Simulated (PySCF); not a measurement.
# C₈H₁₀: magnetic properties

What do calculations give for the magnetic properties of C₈H₁₀ (`C=CCC#CC(=C)C`)?

Computed with PySCF 2.14.0 and routines of our own; the level stands in each step. Atoms count from 0.

## (1) The system as given

18 atoms, charge 0, multiplicity 1; geometry from: GFN2-xTB.

## (2) Magnetic properties: GIAO HF/pcSseg-1

Job settings and geometry (Å):

```
{"job": {"kind": "mag", "xc": "HF", "basis": "pcSseg-1", "isotopologues": 2}, "charge": 0, "multiplicity": 1}
C      3.630316     0.435712    -0.194185
C      2.631951    -0.218899     0.366218
C      1.727804    -1.165160    -0.369568
C      0.342885    -0.745943    -0.261211
C     -0.802203    -0.391985    -0.159227
C     -2.146440     0.048408    -0.060108
C     -3.157344    -0.816502    -0.061340
C     -2.328922     1.534671     0.036525
H      4.259944     1.105273     0.366990
H      3.865480     0.327235    -1.241052
H      2.407626    -0.092815     1.417371
H      1.822197    -2.169946     0.058943
H      2.008671    -1.211333    -1.425895
H     -2.995028    -1.878281    -0.134970
H     -4.179303    -0.484543     0.009403
H     -1.904633     2.021161    -0.841538
H     -1.808211     1.920597     0.912447
H     -3.383549     1.788667     0.109558
```

Method: GIAO HF/pcSseg-1 magnetisability, rotational g tensor and spin-rotation constants, non-relativistic, gas phase.

Launch:

```console
$ OMP_NUM_THREADS=1 python excited_run.py task.json out
```

The driver reads the jobs from task.json and runs them one after another.

Output:

```text
final grid: 143384 points
cycle   1  E = -308.5167493533  dE =  1.955e+00  |g| = 5.019e-01  |ddm| = 3.996e+00
cycle   2  E = -308.6049087791  dE = -8.816e-02  |g| = 1.715e-01  |ddm| = 7.877e-01
cycle   3  E = -308.6131453866  dE = -8.237e-03  |g| = 7.601e-02  |ddm| = 2.776e-01
cycle   4  E = -308.6148503051  dE = -1.705e-03  |g| = 1.607e-02  |ddm| = 9.682e-02
cycle   5  E = -308.6149169446  dE = -6.664e-05  |g| = 5.158e-03  |ddm| = 1.847e-02
cycle   6  E = -308.6149265070  dE = -9.562e-06  |g| = 1.780e-03  |ddm| = 8.291e-03
cycle   7  E = -308.6149279395  dE = -1.433e-06  |g| = 6.688e-04  |ddm| = 2.901e-03
cycle   8  E = -308.6149282340  dE = -2.945e-07  |g| = 2.480e-04  |ddm| = 1.559e-03
cycle   9  E = -308.6149283194  dE = -8.547e-08  |g| = 1.230e-04  |ddm| = 7.803e-04
cycle  10  E = -308.6149283414  dE = -2.197e-08  |g| = 4.764e-05  |ddm| = 4.198e-04
cycle  11  E = -308.6149283454  dE = -3.973e-09  |g| = 1.515e-05  |ddm| = 1.902e-04
cycle  12  E = -308.6149283457  dE = -3.091e-10  |g| = 5.664e-06  |ddm| = 4.961e-05
converged SCF energy = -308.6149283457

Magnetisability tensor (1e-30 J/T^2)
    -1298.84       46.31      -24.10
       46.31    -1268.45       33.55
      -24.10       33.55    -1227.93
isotropic -1265.08   principal values   -1345.61  -1240.67  -1208.94
isotropic susceptibility -76.185 1e-6 cm^3/mol

Inertial axes            a          b          c
rot. const./GHz      5.3747     0.8017     0.7186
chi total           -78.513    -75.617    -74.425
chi diamagnetic    -349.284  -1628.525  -1813.933
chi paramagnetic    270.771   1552.908   1739.509
quadrupole/D A        5.387     -0.969     -4.418
g nuclear            0.6604     0.5817     0.5847
g electronic        -0.6837    -0.5849    -0.5873
g total             -0.0233    -0.0032    -0.0026

Spin-rotation constants (kHz, H = +C I.J)
atom  isotope        aa         bb         cc
  8     1H       -0.312     -0.011     -0.045
  9     1H       -0.538     -0.082      0.050
 10     1H       -0.548     -0.079      0.058
 11     1H       -0.574      0.003     -0.053
 12     1H       -0.551     -0.082      0.019
 13     1H       -0.498      0.065     -0.084
 14     1H        0.429     -0.073     -0.085
 15     1H       -0.510     -0.066     -0.008
 16     1H       -0.459     -0.057     -0.024
 17     1H        0.130     -0.079     -0.084
  0    13C*       1.131      0.207      0.279
  1    13C*       1.250      0.229      0.321
  2    13C*       0.787      0.107      0.096
  3    13C*       0.587      0.248      0.245
  4    13C*       0.077      0.266      0.252
  5    13C*       2.296      0.311      0.080
  6    13C*       2.054      0.298      0.102
  7    13C*       0.767      0.100      0.112
* in the singly substituted isotopologue

Isotopologues: g along a, b, c
2H    at 8,9,10,11,12,1    -0.0177    -0.0027    -0.0022
13C   at 0                 -0.0232    -0.0031    -0.0025
```

Run time: 39 s. Hardware: 1 thread of Arm Neoverse N1, shared host; peak memory 0.8 GiB.

Key values:

```
              quantity                      value
       magnetisability           -1265·10⁻³⁰ J/T²
  molar susceptibility         -76.2·10⁻⁶ cm³/mol
rotational g (a, b, c)  -0.0233, -0.0032, -0.0026
```

Orbitals, density, ELF and potential are computed afterwards from the orbital file.

Frontier orbitals at HF/pcSseg-1, with the share of their density that lies nearest to each atom:

```
orbital  energy (eV)                                         lies on
   HOMO        -8.87  C3, C6 about 25 % each; C4, C5 about 16 % each
   LUMO         3.34        C5, C6 about 21 % each; C3 15 %; C4 11 %
```

ELF in a plane through or near 12 of the atoms.

Ten even steps from '0' (0.00) to '9' (1.00):
```
0000000000000000000000000000
0000000000000000000000000000
0000000000000000000000000000
0000000000000000000000000000
0000121000000000132112100000
0002998323100000477489920000
0005999646400000486599960000
0003998587500210152199920000
0001573497401552079745000000
0001355855404785655600000000
0001468759866683732747994000
0000465478385282657729997000
0000131134277587514229996000
0000000079952576108995440000
0000000089960243019996000000
0000000079930000019996000000
0000000013300000004861000000
0000000000000000000000000000
0000000000000000000000000000
0000000000000000000000000000
```
The map spans 13.5 Å across and 9.4 Å up, centred on the molecule. Atoms in the plane (x, y in Å): C0 (-3.6, 0.7), C2 (-1.8, -1.0), C3 (-0.4, -0.7), C4 (0.8, -0.5), C5 (2.1, -0.1), C6 (3.1, -1.1), C7 (2.4, 1.3), H8 (-4.1, 1.5), H11 (-2.0, -2.0), H13 (2.8, -2.1), H14 (4.1, -0.8), H17 (3.5, 1.5).

log10 of the density (e/Å³) in the same plane.

Values, 10 rows by 14 columns:
```
-4.0 -4.0 -4.0 -4.0 -4.0 -4.0 -4.0 -4.0 -4.0 -4.0 -4.0 -4.0 -4.0 -4.0
-4.0 -4.0 -4.0 -3.7 -4.0 -4.0 -4.0 -4.0 -3.1 -2.8 -3.1 -3.7 -4.0 -4.0
-4.0 -3.6 -2.3 -2.1 -2.5 -3.2 -4.0 -3.2 -1.8 -1.3 -1.7 -2.4 -3.8 -4.0
-4.0 -2.6 -0.8 -0.3 -1.2 -1.8 -2.6 -2.3 -0.9  0.2  0.0 -1.1 -3.1 -4.0
-4.0 -2.4 -0.7  0.8  0.0 -0.8 -1.4 -1.0 -0.8  0.2 -0.5 -1.5 -3.0 -4.0
-4.0 -2.8 -1.4 -0.4  0.2  0.0  0.0  0.3  0.3  1.3 -0.2 -0.5 -2.0 -4.0
-4.0 -3.6 -2.2 -1.5 -0.4  0.7  0.1  0.0 -0.4 -0.2  1.1 -0.2 -1.9 -3.9
-4.0 -4.0 -3.8 -2.5 -0.9 -0.2 -1.3 -1.4 -1.8 -0.6 -0.2 -1.7 -3.0 -4.0
-4.0 -4.0 -4.0 -3.5 -2.3 -2.0 -2.7 -3.0 -3.1 -2.0 -1.9 -2.9 -4.0 -4.0
-4.0 -4.0 -4.0 -4.0 -4.0 -3.9 -4.0 -4.0 -4.0 -4.0 -3.9 -4.0 -4.0 -4.0
```
The map spans 13.5 Å across and 9.4 Å up, centred on the molecule. Atoms in the plane (x, y in Å): C0 (-3.6, 0.7), C2 (-1.8, -1.0), C3 (-0.4, -0.7), C4 (0.8, -0.5), C5 (2.1, -0.1), C6 (3.1, -1.1), C7 (2.4, 1.3), H8 (-4.1, 1.5), H11 (-2.0, -2.0), H13 (2.8, -2.1), H14 (4.1, -0.8), H17 (3.5, 1.5).

On the surface of density 0.002 e/bohr³ the electrostatic potential runs from -0.90 V near C4 to 0.80 V near H12.

## (3) Magnetic properties: GIAO LC-wPBE/pcseg-1 in acetone

Settings changed since step 2:

```diff
@@ -1,2 +1,2 @@
-{"job": {"kind": "mag", "xc": "HF", "basis": "pcSseg-1", "isotopologues": 2}, "charge": 0, "multiplicity": 1}
+{"job": {"kind": "mag", "xc": "LC-wPBE", "basis": "pcseg-1", "solvent": "acetone"}, "charge": 0, "multiplicity": 1}
 C      3.630316     0.435712    -0.194185
```

Level: GIAO LC-wPBE/pcseg-1 magnetisability, non-relativistic, IEF-PCM acetone.

Output:

```text
coarse grid: 14888 points
cycle   1  E = -310.3861408849  dE =  1.501e+00  |g| = 3.169e-01  |ddm| = 4.572e+00
cycle   2  E = -310.4154323823  dE = -2.929e-02  |g| = 1.691e-01  |ddm| = 6.149e-01
cycle   3  E = -310.4216740870  dE = -6.242e-03  |g| = 5.692e-02  |ddm| = 2.085e-01
cycle   4  E = -310.4225846749  dE = -9.106e-04  |g| = 1.895e-02  |ddm| = 8.938e-02
cycle   5  E = -310.4226713710  dE = -8.670e-05  |g| = 5.473e-03  |ddm| = 2.169e-02
cycle   6  E = -310.4226804244  dE = -9.053e-06  |g| = 1.918e-03  |ddm| = 8.511e-03
final grid: 143384 points
cycle   7  E = -310.4834586712  dE = -4.101e-05  |g| = 4.346e-03  |ddm| = 8.356e-02
cycle   8  E = -310.4834612617  dE = -2.590e-06  |g| = 3.287e-03  |ddm| = 9.895e-03
cycle   9  E = -310.4834637502  dE = -2.488e-06  |g| = 6.950e-04  |ddm| = 2.892e-03
cycle  10  E = -310.4834638748  dE = -1.246e-07  |g| = 2.289e-04  |ddm| = 7.693e-04
cycle  11  E = -310.4834638818  dE = -7.004e-09  |g| = 4.602e-05  |ddm| = 3.837e-04
cycle  12  E = -310.4834638832  dE = -1.431e-09  |g| = 2.174e-05  |ddm| = 1.045e-04
cycle  13  E = -310.4834638837  dE = -4.868e-10  |g| = 7.202e-06  |ddm| = 8.841e-05
converged SCF energy = -310.4834638837

Magnetisability tensor (1e-30 J/T^2)
    -1252.42       62.48      -27.97
       62.48    -1224.78       32.81
      -27.97       32.81    -1186.54
isotropic -1221.25   principal values   -1316.45  -1181.38  -1165.92
isotropic susceptibility -73.545 1e-6 cm^3/mol

Inertial axes            a          b          c
rot. const./GHz      5.3747     0.8017     0.7186
chi total           -75.827    -72.887    -71.921
chi diamagnetic    -346.773  -1624.988  -1809.912
chi paramagnetic    270.946   1552.100   1737.991
quadrupole/D A        6.823     -1.275     -5.548
```

Run time: 54 s. Hardware: 1 thread of Arm Neoverse N1, shared host; peak memory 0.93 GiB.

Key values:

```
            quantity               value
     magnetisability    -1221·10⁻³⁰ J/T²
molar susceptibility  -73.5·10⁻⁶ cm³/mol
```

## (4) Magnetic properties: GIAO PW91/def2-SVP

Settings changed since step 3:

```diff
@@ -1,2 +1,2 @@
-{"job": {"kind": "mag", "xc": "LC-wPBE", "basis": "pcseg-1", "solvent": "acetone"}, "charge": 0, "multiplicity": 1}
+{"job": {"kind": "mag", "xc": "PW91", "basis": "def2-SVP", "scf": {"guess": "random", "aux": "def2-universal-jfit", "max_cycle": 73}}, "charge": 0, "multiplicity": 1}
 C      3.630316     0.435712    -0.194185
```

With the program's defaults for keys left out, this is: GIAO PW91/def2-SVP magnetisability, rotational g tensor and spin-rotation constants, non-relativistic, gas phase.

Output:

```text
start from random orthonormal orbitals
final grid: 143384 points
cycle   1  E = -256.0730828209  dE = -1.847e+02  |g| = 1.040e+01  |ddm| = 9.698e+02
cycle   2  E = -153.2380600167  dE =  1.028e+02  |g| = 1.219e+01  |ddm| = 1.391e+02
cycle   3  E = -178.6129765059  dE = -2.537e+01  |g| = 1.083e+01  |ddm| = 2.161e+02
cycle   4  E = -236.0572697126  dE = -5.744e+01  |g| = 1.066e+01  |ddm| = 2.018e+02
cycle   5  E = -275.2657356359  dE = -3.921e+01  |g| = 7.637e+00  |ddm| = 1.355e+02
cycle   6  E = -286.8477817060  dE = -1.158e+01  |g| = 5.934e+00  |ddm| = 7.500e+01
cycle   7  E = -309.5060185261  dE = -2.266e+01  |g| = 1.703e+00  |ddm| = 4.128e+01
cycle   8  E = -308.5274462530  dE =  9.786e-01  |g| = 1.932e+00  |ddm| = 3.945e+00
cycle   9  E = -310.3032092151  dE = -1.776e+00  |g| = 5.506e-01  |ddm| = 3.344e+00
cycle  10  E = -310.3414983279  dE = -3.829e-02  |g| = 4.309e-01  |ddm| = 1.001e+00
cycle  11  E = -310.3830939111  dE = -4.160e-02  |g| = 1.786e-01  |ddm| = 5.463e-01
cycle  12  E = -310.3907122457  dE = -7.618e-03  |g| = 7.055e-02  |ddm| = 2.140e-01
cycle  13  E = -310.3917987398  dE = -1.086e-03  |g| = 3.005e-02  |ddm| = 9.663e-02
cycle  14  E = -310.3920405935  dE = -2.419e-04  |g| = 8.206e-03  |ddm| = 4.192e-02
cycle  15  E = -310.3920559786  dE = -1.539e-05  |g| = 4.505e-03  |ddm| = 1.371e-02
cycle  16  E = -310.3920614394  dE = -5.461e-06  |g| = 1.155e-03  |ddm| = 5.085e-03
cycle  17  E = -310.3920617144  dE = -2.751e-07  |g| = 4.823e-04  |ddm| = 1.529e-03
cycle  18  E = -310.3920616033  dE =  1.111e-07  |g| = 8.043e-04  |ddm| = 1.358e-03
cycle  19  E = -310.3920617810  dE = -1.777e-07  |g| = 3.904e-05  |ddm| = 8.043e-04
cycle  20  E = -310.3920617816  dE = -5.232e-10  |g| = 8.379e-06  |ddm| = 8.881e-05
converged SCF energy = -310.3920617816

Magnetisability tensor (1e-30 J/T^2)
    -1187.70       60.67      -30.17
       60.67    -1182.13       33.03
      -30.17       33.03    -1146.82
isotropic -1172.22   principal values   -1262.83  -1130.86  -1122.96
isotropic susceptibility -70.593 1e-6 cm^3/mol

Inertial axes            a          b          c
rot. const./GHz      5.3747     0.8017     0.7186
chi total           -71.920    -70.328    -69.530
chi diamagnetic    -346.499  -1627.091  -1812.874
chi paramagnetic    274.580   1556.763   1743.344
quadrupole/D A        3.645     -0.416     -3.229
g nuclear            0.6604     0.5817     0.5847
g electronic        -0.6933    -0.5864    -0.5886
g total             -0.0329    -0.0046    -0.0038

Spin-rotation constants (kHz, H = +C I.J)
atom  isotope        aa         bb         cc
  8     1H       -0.293     -0.009     -0.048
  9     1H       -0.531     -0.084      0.052
 10     1H       -0.535     -0.079      0.060
 11     1H       -0.567      0.009     -0.051
 12     1H       -0.552     -0.082      0.024
 13     1H       -0.499      0.068     -0.085
 14     1H        0.466     -0.075     -0.087
 15     1H       -0.517     -0.067     -0.006
 16     1H       -0.464     -0.057     -0.022
 17     1H        0.158     -0.081     -0.087
  0    13C*       1.181      0.197      0.255
  1    13C*       1.292      0.217      0.290
  2    13C*       0.810      0.118      0.106
  3    13C*       0.655      0.238      0.224
  4    13C*       0.307      0.256      0.235
  5    13C*       2.115      0.297      0.089
  6    13C*       1.947      0.280      0.101
  7    13C*       0.788      0.100      0.115
* in the singly substituted isotopologue
```

Run time: 60 s. Hardware: 1 thread of Arm Neoverse N1, shared host; peak memory 0.45 GiB.

Despite a poor start guess, the SCF converged in 20 cycles.

In short:

```
              quantity                      value
       magnetisability           -1172·10⁻³⁰ J/T²
  molar susceptibility         -70.6·10⁻⁶ cm³/mol
rotational g (a, b, c)  -0.0329, -0.0046, -0.0038
```

## (5) The levels compared

```
             level  ξ (10⁻³⁰ J/T²)     g(a)     g(b)  gap (eV)  functions  time
  GIAO HF/pcSseg-1           -1265  -0.0233  -0.0032     12.21        186  39 s
GIAO PW91/def2-SVP           -1172  -0.0329  -0.0046      4.22        162  60 s
```

## (6) What came out

```
                                         quantity                      value
       magnetisability (step 2, GIAO HF/pcSseg-1)           -1265·10⁻³⁰ J/T²
  molar susceptibility (step 2, GIAO HF/pcSseg-1)         -76.2·10⁻⁶ cm³/mol
rotational g (a, b, c) (step 2, GIAO HF/pcSseg-1)  -0.0233, -0.0032, -0.0026
            surface potential, least and greatest         -0.90 V and 0.80 V
                  magnetisability over the levels  -1265 to -1172·10⁻³⁰ J/T²
```

**Reading.** The magnetisability spreads by 7.6 % over 2 levels, from GIAO HF/pcSseg-1 (39 s) to GIAO PW91/def2-SVP (60 s); the runs took 39 s to 60 s. Two levels can agree by chance, so this spread shows no convergence. Vibrational averaging and real surroundings are missing from these values.
